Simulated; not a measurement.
# NaAl6: from a guess to a relaxed structure

Aim: relax a trial structure of NaAl6 and see where it ends.

Method: DFT PBE, scalar-relativistic, plane waves, PAW.

### Step 1. The starting structure

Symmetry: Im-3m, No. 229, cubic system. Conventional cell: a = 6.335 Å, b = 6.335 Å, c = 6.335 Å, α = 90.00°, β = 90.00°, γ = 90.00°. Na (site symmetry m-3m) has 6 Al at 2.16 Å as nearest neighbours. Al (site symmetry 4mm) has 1 Al at 2.02 Å and 1 Na at 2.16 Å as nearest neighbours.

As a file:

```
CELL_PARAMETERS angstrom
-3.16751 3.16751 3.16751
3.16751 -3.16751 3.16751
3.16751 3.16751 -3.16751
ATOMIC_POSITIONS crystal
Na 0.00000 0.00000 0.00000
Al 0.00000 0.34044 0.34044
Al 0.00000 0.65956 0.65956
Al 0.34044 0.00000 0.34044
Al 0.65956 0.00000 0.65956
Al 0.34044 0.34044 0.00000
Al 0.65956 0.65956 0.00000
```

The cell is invented: random cell by space group and Wyckoff sites (Im-3m, No. 229). The dimensions are guesses.

### Step 2. The guess as it stands, on a coarse mesh

Input file input.yaml:

```yaml
crystal:
  lattice:
    - [-3.16750587, 3.16750587, 3.16750587]
    - [3.16750587, -3.16750587, 3.16750587]
    - [3.16750587, 3.16750587, -3.16750587]
  atoms:
    - { symbol: Na, position: [0.0, 0.0, 0.0] }
    - { symbol: Al, position: [0.0, 0.34044456, 0.34044456] }
    - { symbol: Al, position: [0.0, 0.65955544, 0.65955544] }
    - { symbol: Al, position: [0.34044456, 0.0, 0.34044456] }
    - { symbol: Al, position: [0.65955544, 0.0, 0.65955544] }
    - { symbol: Al, position: [0.34044456, 0.34044456, 0.0] }
    - { symbol: Al, position: [0.65955544, 0.65955544, 0.0] }
basis:
  ecutwfc: 420
kpoints:
  mp_grid: { grid: [4, 4, 4] }
hamiltonian:
  xc: pbe
scf:
  occupations: { method: gaussian, width: 0.1 }
  lower_state_search: "off"
output:
  forces: true
  stress: true
  eigenvalues: true
```

Started as:

```console
$ dft run input.yaml --threads 1 --pin off --max-ram 2048MiB --backend cpu --events-out ev --progress --plain --runs-dir out
```

What it wrote (excerpt; [...] marks lines left out):

```text
Warning: RAYON_NUM_THREADS=1 ignored (pool sized by the plan → 1); use --threads N
[...]
Pseudopotentials: kind: paw
Pseudopotential: Na, paw, valence charge 9, recommended cutoff 420 eV (normal), Na.paw
Pseudopotential: Al, paw, valence charge 3, recommended cutoff 420 eV (normal), Al.paw
Functional definition: PBE
[...]
Crystal: 7 atoms, lattice volume = 127.120 Å³
Basis set: ecut = 420 eV, 2491 PW (Γ), exchange–correlation on 80×80×80 points (8 copies of the dense FFT grid, shifted against one another)
Bands: 21, of which v1, the nominal top of the filled ones, is band 14 counted from 1 (13 counted from 0)
Symmetry: 48 space group operations
Space group: Im-3m (ITA 229), of the structure as read, at distance tolerance 5.0e-5 Å
k-points: 8 of 64
[...]
SCF iter   1: F=—  HF=-4696.192565 eV  |F-HF|=—  |Δ(HF+E_count)|=         —  Δρ=4.54e-3  dr2=3.54e-2  ethr=1.77e-3  ⟨swp⟩=8.1  Hψ=1001  notcnv=0
[...]
SCF iter   6: F=-4696.184895 eV  HF=-4696.184895 eV  |F-HF|=3.31e-10  |Δ(HF+E_count)|=   3.58e-8  Δρ=3.32e-6  dr2=1.33e-8  ethr=3.70e-10  ⟨swp⟩=8.0  Hψ=796  notcnv=0
[...]
SCF converged after 6 iterations
Free energy (F): -4696.184895 eV
[...]
E sigma→0 (E₀):  -4696.174261 eV
Entropy (-TS):   -0.021268 eV (-3.038 meV/atom)
Fermi energy:    6.742968 eV
[...]
--- Forces (eV/Å), atoms counted from 1 ---
  atom   1  Na    -0.00000000     0.00000000     0.00000000
  atom   2  Al    -4.09937392     0.00000000    -0.00000000
  atom   3  Al     4.09937392    -0.00000000    -0.00000000
  atom   4  Al    -0.00000000    -4.09937392     0.00000000
  atom   5  Al     0.00000000     4.09937392    -0.00000000
  atom   6  Al     0.00000000    -0.00000000    -4.09937392
  atom   7  Al     0.00000000     0.00000000     4.09937392
[...]
--- Stress (GPa, compression-positive) ---
       33.650647      -0.000000       0.000000
       -0.000000      33.650647       0.000000
        0.000000      -0.000000      33.650647
  P = ⅓ Tr σ = 33.6506 GPa (336.506 kbar)
--- Band table (eV; the first three rows and the last of 8) ---
  k-point 0: bands = ["-47.4525", "-19.5103", "-19.5103", "-19.5103", "-3.1493", "2.1059", "2.1059", "3.6873", "3.8367", "3.8367", "3.8367", "4.4628", "4.4628", "4.4628", "5.3195", "5.3195", "5.3195", "10.1759", "10.1759", "10.7648", "10.7648"]
[...]
```

It took 1.6 s on 1 thread of Arm Neoverse V1, shared host; peak memory 0.33 GiB.

From the probe: pressure 33.7 GPa, largest force 4.10 eV/Å, gap on this mesh none (metal). A cheap, loose relaxation comes first.

### Step 3. A loose first relaxation

input.yaml, as its differences from that of step 2:

```diff
@@ -26 +26,6 @@
   eigenvalues: true
+relax:
+  adjacent_minimum: "off"
+  f_tol: 0.04
+  max_steps: 70
+  cell: { stress_tol: 0.4 }
```

Started as:

```console
$ dft run input.yaml --threads 1 --pin off --max-ram 2048MiB --backend cpu --events-out ev --progress --plain --runs-dir out
```

What it wrote:

```text
Warning: RAYON_NUM_THREADS=1 ignored (pool sized by the plan → 1); use --threads N
Engine: dft, aarch64-unknown-linux-gnu
[... 4 set-up lines as earlier in the session ...]
  parameter kappa = 0.804
  parameter beta = 0.06672455060314922
  exchange = pbe_x(kappa = kappa, mu = beta*pi^2/3)
  correlation = pbe_c(beta = beta)
Crystal: 7 atoms, lattice volume = 127.120 Å³
Basis set: ecut = 420 eV, 2491 PW (Γ), exchange–correlation on 80×80×80 points (8 copies of the dense FFT grid, shifted against one another)
Bands: 21, of which v1, the nominal top of the filled ones, is band 14 counted from 1 (13 counted from 0)
[... 2 set-up lines as earlier in the session ...]
k-points: 8 of 64
Non-local potential: Na, projectors of the file, l = 0: 3, l = 1: 2, l = 2: 1
Non-local potential: Al, projectors of the file, l = 0: 2, l = 1: 2, l = 2: 1
PAW form: soft (Blöchl's): semilocal exchange-correlation on the pseudo side does not see the compensation charge
PAW one-centre angular grid: Na, 110 points (default); XC on 64 Gauss nodes
PAW one-centre angular grid: Al, 110 points (default); XC on 64 Gauss nodes
Initial density: superposition of atomic densities (neutral atoms: chi_scale 0, normalization atom), corrected by the library's trained network
Initial wavefunctions: pseudopotential atomic-orbital guess
Functional: x = pbe(κ = 0.804, μ = 0.2195149727645171), c = pbe(β = 0.06672455060314922)
SCF iter   1: F=—  HF=-4696.192566 eV  |F-HF|=—  |Δ(HF+E_count)|=         —  Δρ=4.54e-3  dr2=3.54e-2  ethr=1.77e-3  ⟨swp⟩=8.1  Hψ=1001  notcnv=0
preconditioner: auto → Kerker (q_TF=auto, 2.107 Å⁻¹)  [metal: Δε(μ)=0.098 eV  Ē_g=6.159 eV  σ=0.100 eV  W_gap=0.48  n_scr=18 (ndim 8)  ℏωp=14.4 eV  f_vac=0.000  D(μ)=4.43/eV (n_scr^D=42)]
SCF iter   2: F=—  HF=-4696.187970 eV  |F-HF|=—  |Δ(HF+E_count)|=   4.60e-3  Δρ=2.99e-3  dr2=1.37e-2  ethr=1.31e-4  ⟨swp⟩=1.0  Hψ=232  notcnv=0
SCF iter   3: F=—  HF=-4696.185133 eV  |F-HF|=—  |Δ(HF+E_count)|=   2.84e-3  Δρ=5.71e-4  dr2=4.69e-4  ethr=5.08e-5  ⟨swp⟩=2.8  Hψ=244  notcnv=0
SCF iter   4: F=—  HF=-4696.184934 eV  |F-HF|=—  |Δ(HF+E_count)|=   1.99e-4  Δρ=1.29e-4  dr2=1.46e-5  ethr=1.74e-6  ⟨swp⟩=2.0  Hψ=256  notcnv=0
SCF iter   5: F=—  HF=-4696.184895 eV  |F-HF|=—  |Δ(HF+E_count)|=   3.84e-5  Δρ=1.84e-5  dr2=6.29e-7  ethr=5.39e-8  ⟨swp⟩=2.8  Hψ=266  notcnv=0
SCF iter   6: F=-4696.184895 eV  HF=-4696.184895 eV  |F-HF|=3.17e-10  |Δ(HF+E_count)|=   3.59e-8  Δρ=3.32e-6  dr2=1.33e-8  ethr=3.70e-10  ⟨swp⟩=8.0  Hψ=796  notcnv=0
SCF 1 converged in 6 iterations: F = -4696.184895 eV  dr2 = 1.33e-8
relax step   1: F+E_penalty+E_count = -4696.18489529 eV  Δ(F+E_penalty+E_count) = +0.000e0 eV  max|allowed force component| = 4.099e0 eV/Å  Δτ_max = 0.0000 Å  P = +33.651 GPa  Ω = 127.120 Å³  (6 SCF iters, dr2 threshold 1.00e-7 eV, accepted)
Crystal: 7 atoms, lattice volume = 146.612 Å³
Basis set: ecut = 420 eV, 2899 PW (Γ), exchange–correlation on 80×80×80 points (8 copies of the dense FFT grid, shifted against one another)
Initial density: handed on by an earlier stage of this run
Initial wavefunctions: those handed on with the density
iter 1 solved again at ethr=5.82e-4 eV; its pass at ethr=3.10e-3 eV (dr2=1.57e-1 eV) is discarded
SCF iter   1: F=—  HF=-4699.859884 eV  |F-HF|=—  |Δ(HF+E_count)|=         —  Δρ=8.05e-3  dr2=1.56e-1  ethr=5.82e-4  ⟨swp⟩=1.0  Hψ=1177  notcnv=0
preconditioner: auto → Kerker (q_TF=auto, 2.058 Å⁻¹)  [metal: Δε(μ)=0.039 eV  Ē_g=5.763 eV  σ=0.100 eV  W_gap=0.22  n_scr=18 (ndim 8)  ℏωp=13.4 eV  f_vac=0.000  D(μ)=4.49/eV (n_scr^D=42)]
SCF iter   2: F=—  HF=-4699.818818 eV  |F-HF|=—  |Δ(HF+E_count)|=   4.11e-2  Δρ=4.39e-3  dr2=4.59e-2  ethr=5.78e-4  ⟨swp⟩=1.0  Hψ=168  notcnv=0
preconditioner: auto → Resta (q_TF=auto, 2.058 Å⁻¹)  ε∞=6.3  [insulator: Δε(μ)=0.230 eV  Ē_g=5.785 eV  σ=0.100 eV  W_gap=0.51  n_scr=18 (ndim 8)  ℏωp=13.4 eV  f_vac=0.000  D(μ)=4.58/eV (n_scr^D=42)  ε∞_Penn≈6.3]
SCF iter   3: F=—  HF=-4699.805824 eV  |F-HF|=—  |Δ(HF+E_count)|=   1.30e-2  Δρ=5.50e-4  dr2=3.52e-4  ethr=1.70e-4  ⟨swp⟩=2.2  Hψ=236  notcnv=0
SCF iter   4: F=—  HF=-4699.806034 eV  |F-HF|=—  |Δ(HF+E_count)|=   2.10e-4  Δρ=1.68e-4  dr2=3.15e-5  ethr=1.30e-6  ⟨swp⟩=2.0  Hψ=256  notcnv=0
SCF iter   5: F=—  HF=-4699.806025 eV  |F-HF|=—  |Δ(HF+E_count)|=   8.58e-6  Δρ=4.07e-5  dr2=2.16e-6  ethr=1.17e-7  ⟨swp⟩=2.1  Hψ=261  notcnv=0
SCF iter   6: F=-4699.806025 eV  HF=-4699.806025 eV  |F-HF|=1.61e-8  |Δ(HF+E_count)|=   1.41e-7  Δρ=8.41e-6  dr2=1.53e-7  ethr=2.59e-9  ⟨swp⟩=6.4  Hψ=824  notcnv=0
SCF 2 converged in 6 iterations: F = -4699.806025 eV  dr2 = 1.53e-7
relax step   2: F+E_penalty+E_count = -4699.80602502 eV  Δ(F+E_penalty+E_count) = -3.621e0 eV  max|allowed force component| = 1.179e-1 eV/Å  Δτ_max = 0.0639 Å  P = +16.630 GPa  Ω = 146.612 Å³  energy of the carried Pulay correction = -5.628e-3 eV  (6 SCF iters, dr2 threshold 7.00e-7 eV, accepted)
Crystal: 7 atoms, lattice volume = 168.007 Å³
Basis set: ecut = 420 eV, 3319 PW (Γ), exchange–correlation on 80×80×80 points (8 copies of the dense FFT grid, shifted against one another)
iter 1 solved again at ethr=1.41e-4 eV; its pass at ethr=3.10e-3 eV (dr2=3.81e-2 eV) is discarded
SCF iter   1: F=—  HF=-4701.398013 eV  |F-HF|=—  |Δ(HF+E_count)|=         —  Δρ=4.55e-3  dr2=3.83e-2  ethr=1.41e-4  ⟨swp⟩=1.0  Hψ=1090  notcnv=0
preconditioner: auto → Kerker (q_TF=auto, 2.012 Å⁻¹)  [metal: Δε(μ)=0.047 eV  Ē_g=5.355 eV  σ=0.100 eV  W_gap=0.25  n_scr=18 (ndim 8)  ℏωp=12.5 eV  f_vac=0.000  D(μ)=5.83/eV (n_scr^D=42)]
SCF iter   2: F=—  HF=-4701.390190 eV  |F-HF|=—  |Δ(HF+E_count)|=   7.82e-3  Δρ=2.85e-3  dr2=1.59e-2  ethr=1.41e-4  ⟨swp⟩=1.0  Hψ=168  notcnv=0
SCF iter   3: F=—  HF=-4701.386965 eV  |F-HF|=—  |Δ(HF+E_count)|=   3.23e-3  Δρ=3.80e-4  dr2=4.22e-4  ethr=5.88e-5  ⟨swp⟩=1.0  Hψ=168  notcnv=0
SCF iter   4: F=—  HF=-4701.387048 eV  |F-HF|=—  |Δ(HF+E_count)|=   8.27e-5  Δρ=1.56e-4  dr2=2.49e-5  ethr=1.56e-6  ⟨swp⟩=2.6  Hψ=283  notcnv=0
SCF iter   5: F=—  HF=-4701.387044 eV  |F-HF|=—  |Δ(HF+E_count)|=   3.94e-6  Δρ=3.85e-5  dr2=2.16e-6  ethr=9.22e-8  ⟨swp⟩=2.6  Hψ=274  notcnv=0
SCF iter   6: F=-4701.387045 eV  HF=-4701.387045 eV  |F-HF|=2.13e-8  |Δ(HF+E_count)|=   9.69e-7  Δρ=6.46e-6  dr2=7.90e-8  ethr=2.59e-9  ⟨swp⟩=6.0  Hψ=797  notcnv=0
SCF 3 converged in 6 iterations: F = -4701.387045 eV  dr2 = 7.90e-8
relax step   3: F+E_penalty+E_count = -4701.38704471 eV  Δ(F+E_penalty+E_count) = -1.581e0 eV  max|allowed force component| = 1.432e-1 eV/Å  Δτ_max = 0.0089 Å  P = +7.850 GPa  Ω = 168.007 Å³  energy of the carried Pulay correction = -1.096e-2 eV  (6 SCF iters, dr2 threshold 7.00e-7 eV, accepted)
[... 11 lines left out ...]
relax step   4: F+E_penalty+E_count = -4702.14076108 eV  Δ(F+E_penalty+E_count) = -7.537e-1 eV  max|allowed force component| = 9.155e-2 eV/Å  Δτ_max = 0.0127 Å  P = +2.845 GPa  Ω = 191.224 Å³  energy of the carried Pulay correction = -1.595e-2 eV  (6 SCF iters, dr2 threshold 7.00e-7 eV, accepted)
[... 11 lines left out ...]
relax step   5: F+E_penalty+E_count = -4702.29078332 eV  Δ(F+E_penalty+E_count) = -1.500e-1 eV  max|allowed force component| = 1.182e-1 eV/Å  Δτ_max = 0.0221 Å  P = -0.510 GPa  Ω = 217.366 Å³  energy of the carried Pulay correction = -2.079e-2 eV  (6 SCF iters, dr2 threshold 7.00e-7 eV, accepted)
[... 10 lines left out ...]
relax step   6: F+E_penalty+E_count = -4702.30426623 eV  Δ(F+E_penalty+E_count) = -1.348e-2 eV  max|allowed force component| = 4.060e-2 eV/Å  Δτ_max = 0.0065 Å  P = -0.072 GPa  Ω = 212.482 Å³  energy of the carried Pulay correction = -1.994e-2 eV  (5 SCF iters, dr2 threshold 7.00e-7 eV, accepted)
[... 8 lines left out ...]
relax step   7: F+E_penalty+E_count = -4702.30492939 eV  Δ(F+E_penalty+E_count) = -6.632e-4 eV  max|allowed force component| = 1.447e-2 eV/Å  Δτ_max = 0.0030 Å  P = -0.025 GPa  Ω = 211.693 Å³  energy of the carried Pulay correction = -1.980e-2 eV  (4 SCF iters, dr2 threshold 1.03e-7 eV, accepted)
[... 11 lines left out ...]
relax step   8: F+E_penalty+E_count = -4702.48230902 eV  Δ(F+E_penalty+E_count) = -1.774e-1 eV  max|allowed force component| = 2.437e-2 eV/Å  Δτ_max = 0.0000 Å  P = +0.743 GPa  Ω = 211.693 Å³  stress off target by 7.43e-1 GPa  SCF on the basis re-selected at this cell (its energy is not comparable with the rows above)  (6 SCF iters)
[... 11 lines left out ...]
relax step   9: F+E_penalty+E_count = -4702.50152042 eV  Δ(F+E_penalty+E_count) = -1.921e-2 eV  max|allowed force component| = 1.846e-2 eV/Å  Δτ_max = 0.0060 Å  P = +0.200 GPa  Ω = 218.626 Å³  energy of the carried Pulay correction = -1.071e-3 eV  (5 SCF iters, dr2 threshold 7.00e-7 eV, accepted)
iter 1 solved again at ethr=6.58e-8 eV; its pass at ethr=3.10e-3 eV (dr2=1.78e-5 eV) is discarded
SCF iter   1: F=—  HF=-4702.501726 eV  |F-HF|=—  |Δ(HF+E_count)|=         —  Δρ=1.41e-4  dr2=1.05e-6  ethr=6.58e-8  ⟨swp⟩=3.2  Hψ=1429  notcnv=0
preconditioner: auto → Resta (q_TF=auto, 1.925 Å⁻¹)  ε∞=6.4  [insulator: Δε(μ)=0.140 eV  Ē_g=4.696 eV  σ=0.100 eV  W_gap=0.68  n_scr=18 (ndim 8)  ℏωp=10.9 eV  f_vac=0.000  D(μ)=3.38/eV (n_scr^D=18)  ε∞_Penn≈6.4]
SCF iter   2: F=—  HF=-4702.502349 eV  |F-HF|=—  |Δ(HF+E_count)|=   6.23e-4  Δρ=7.07e-5  dr2=2.58e-7  ethr=3.87e-9  ⟨swp⟩=2.6  Hψ=270  notcnv=0
SCF iter   3: F=—  HF=-4702.502525 eV  |F-HF|=—  |Δ(HF+E_count)|=   1.76e-4  Δρ=4.26e-6  dr2=5.17e-9  ethr=9.57e-10  ⟨swp⟩=2.2  Hψ=274  notcnv=0
SCF iter   4: F=-4702.502525 eV  HF=-4702.502525 eV  |F-HF|=2.83e-10  |Δ(HF+E_count)|=   5.81e-7  Δρ=4.96e-7  dr2=9.13e-10  ethr=1.66e-11  ⟨swp⟩=5.8  Hψ=671  notcnv=0
SCF 10 converged in 4 iterations: F = -4702.502525 eV  dr2 = 9.13e-10
relax step  10: F+E_penalty+E_count = -4702.50252540 eV  Δ(F+E_penalty+E_count) = -1.005e-3 eV  max|allowed force component| = 1.851e-2 eV/Å  Δτ_max = 0.0000 Å  P = +0.198 GPa  Ω = 218.626 Å³  stress off target by 1.98e-1 GPa  SCF on the basis re-selected at this cell (its energy is not comparable with the rows above)  (4 SCF iters)
basis re-selected at this cell: Δ(F+E_penalty+E_count) = -1.005e-3 eV, ΔP = -0.002 GPa vs the last step (what re-selecting the basis moved, of the pressure what is left beyond the Pulay correction that the steps carried, after the strain that the cell walked since its last selection, with what the two solves' SCF thresholds leave and, on support functions, any second-order correction that the steps lacked; it is no measure of the basis error at this ecutwfc). This SCF's stress stands 1.98e-1 GPa from its target on what of the cell is left free (relax.cell.stress_tol is 4.00e-1 GPa) and its largest allowed force component is 1.85e-2 eV/Å (relax.f_tol is 4.00e-2 eV/Å): within both
SCF converged after 4 iterations
Free energy (F): -4702.502525 eV
Harris-Foulkes:  -4702.502525 eV  (|F-HF|=2.83e-10)
Internal energy: -4702.485612 eV  (E = F + TS)
E sigma→0 (E₀):  -4702.494069 eV
Entropy (-TS):   -0.016914 eV (-2.416 meV/atom)
Fermi energy:    2.264571 eV
--- Per-component energies (eV) ---
  E_band       = -243.102304
  E_kinetic    = 229.629786
  E_local      = -1834.936904  (includes V_loc(G=0)·N_el)
  E_nonlocal   = 184.644004
  E_hartree    = 719.777465
  E_xc         = -261.177548
  E_vxc        = -201.968355  (∫ρ·V_xc dr)
  E_paw        = -3065.951039  (= ΣΔE_a)
  E_vpaw       = -60.025015  (= ΣTr[D̂ρ^β])
  E_aug_tail   = -0.000045  (compensation charges beyond the density's cutoff)
  E_ewald      = -674.471331
  E_smearing   = -0.016914  (= −TS)
  E_closure    = 0.000000  (closes the sum)
  Σ components = -4702.502525   (vs F -4702.502525, Δ=0.00e0)
--- Forces (eV/Å), atoms counted from 1 ---
  atom   1  Na    -0.00000000    -0.00000000    -0.00000000
  atom   2  Al    -0.01851125     0.00000000     0.00000000
  atom   3  Al     0.01851125     0.00000000    -0.00000000
  atom   4  Al     0.00000000    -0.01851125     0.00000000
  atom   5  Al     0.00000000     0.01851125    -0.00000000
  atom   6  Al     0.00000000    -0.00000000    -0.01851125
  atom   7  Al     0.00000000    -0.00000000     0.01851125
  max |Σ_I F_I| component: 1.10e-17 eV/Å
--- Stress (GPa, compression-positive) ---
        0.198033      -0.000000       0.000000
        0.000000       0.198033      -0.000000
       -0.000000       0.000000       0.198033
  P = ⅓ Tr σ = 0.1980 GPa (1.980 kbar)
--- Band table (eV; the first three rows and the last of 8) ---
  k-point 0: bands = ["-49.7575", "-21.7341", "-21.7341", "-21.7341", "-4.8016", "-2.1004", "-2.1004", "-0.4685", "-0.4685", "-0.4685", "0.0961", "1.6221", "1.6221", "1.6221", "2.3302", "2.3302", "2.3302", "4.4675", "4.4675", "4.9693", "4.9693"]
  k-point 1: bands = ["-49.7575", "-21.7341", "-21.7341", "-21.7341", "-4.5155", "-2.6023", "-2.3568", "-1.3430", "-0.6525", "0.1224", "0.9814", "1.0245", "1.7112", "2.1065", "2.9397", "3.0193", "3.4268", "3.4975", "3.9084", "4.8744", "5.1578"]
  k-point 2: bands = ["-49.7575", "-21.7341", "-21.7341", "-21.7341", "-3.7084", "-3.6880", "-2.5401", "-1.6445", "-0.8008", "0.7407", "1.0677", "1.4666", "1.6311", "1.9816", "3.3255", "3.4556", "3.8688", "3.8814", "4.1139", "5.3040", "5.4261"]
  k-point 7: bands = ["-49.7575", "-21.7341", "-21.7341", "-21.7341", "-3.2724", "-3.1868", "-3.1868", "-1.3497", "-1.3497", "-1.3497", "0.6654", "2.5531", "2.5531", "2.5531", "3.5849", "3.5849", "3.5849", "4.6876", "4.6876", "5.8513", "5.8513"]
--- Relaxed structure (8 steps of the walk, 8 accepted, 2 SCFs on fresh bases) ---
  F+E_penalty+E_count = -4702.50252540 eV   max|allowed force component| = 1.851e-2 eV/Å   (the final SCF, on the basis selected at the relaxed cell)
  cell:  # Å, volume = 218.6256 Å³
    - [-3.7950166265482213, 3.7950166265482213, 3.7950166265482213]
    - [3.7950166265482213, -3.7950166265482213, 3.7950166265482213]
    - [3.7950166265482213, 3.7950166265482213, -3.7950166265482213]
  atoms:
    - { symbol: Na, position: [2.1515303724424036e-18, 1.91681796817596e-18, 1.7994617660427377e-18] }
    - { symbol: Al, position: [2.1515303724424036e-18, 0.3366918611474007, 0.3366918611474007] }
    - { symbol: Al, position: [2.1515303724424036e-18, 0.6633081388525992, 0.6633081388525992] }
    - { symbol: Al, position: [0.3366918611474007, 1.916817968175959e-18, 0.3366918611474007] }
    - { symbol: Al, position: [0.6633081388525992, 1.9168179681759588e-18, 0.6633081388525992] }
    - { symbol: Al, position: [0.3366918611474007, 0.3366918611474007, 1.799461766042737e-18] }
    - { symbol: Al, position: [0.6633081388525992, 0.6633081388525992, 1.7994617660427377e-18] }
```

Wall time 20 s (1 thread of Arm Neoverse V1, shared host); peak memory 0.39 GiB.

Relaxation path:

| step | energy from step 1 (eV/cell) | largest force component (eV/Å) | pressure (GPa) | volume (Å³) |
| --- | --- | --- | --- | --- |
| 1 | 0.0000 | 4.0994 | 33.65 | 127.12 |
| 2 | -3.6211 | 0.1179 | 16.63 | 146.61 |
| 3 | -5.2022 | 0.1432 | 7.85 | 168.01 |
| 4 | -5.9559 | 0.0915 | 2.85 | 191.22 |
| 5 | -6.1059 | 0.1182 | -0.51 | 217.37 |
| 6 | -6.1194 | 0.0406 | -0.07 | 212.48 |
| 7 | -6.1200 | 0.0145 | -0.03 | 211.69 |
| 8 | -6.2974 | 0.0244 | 0.74 | 211.69 |
| 9 | -6.3166 | 0.0185 | 0.20 | 218.63 |
| 10 | -6.3176 | 0.0185 | 0.20 | 218.63 |

Step 1 is the start. Steps 8, 10 each repeat the geometry before them on a plane-wave basis chosen anew, so the energy can jump there without any move.

Lengths and angles in the start's conventional setting:

|  | before | after | change |
| --- | --- | --- | --- |
| a (Å) | 6.335 | 7.590 | +19.8 % |
| b (Å) | 6.335 | 7.590 | +19.8 % |
| c (Å) | 6.335 | 7.590 | +19.8 % |
| volume (Å³/atom) | 18.16 | 31.23 | +72.0 % |
| shortest distance (Å) | 2.022 | 2.479 | +22.6 % |
| space group (0.01 Å) | Im-3m | Im-3m | same |

Forces and stress were held to the start's 48 operations: a distortion of lower symmetry was not tested.

[end of part 1 of 2]
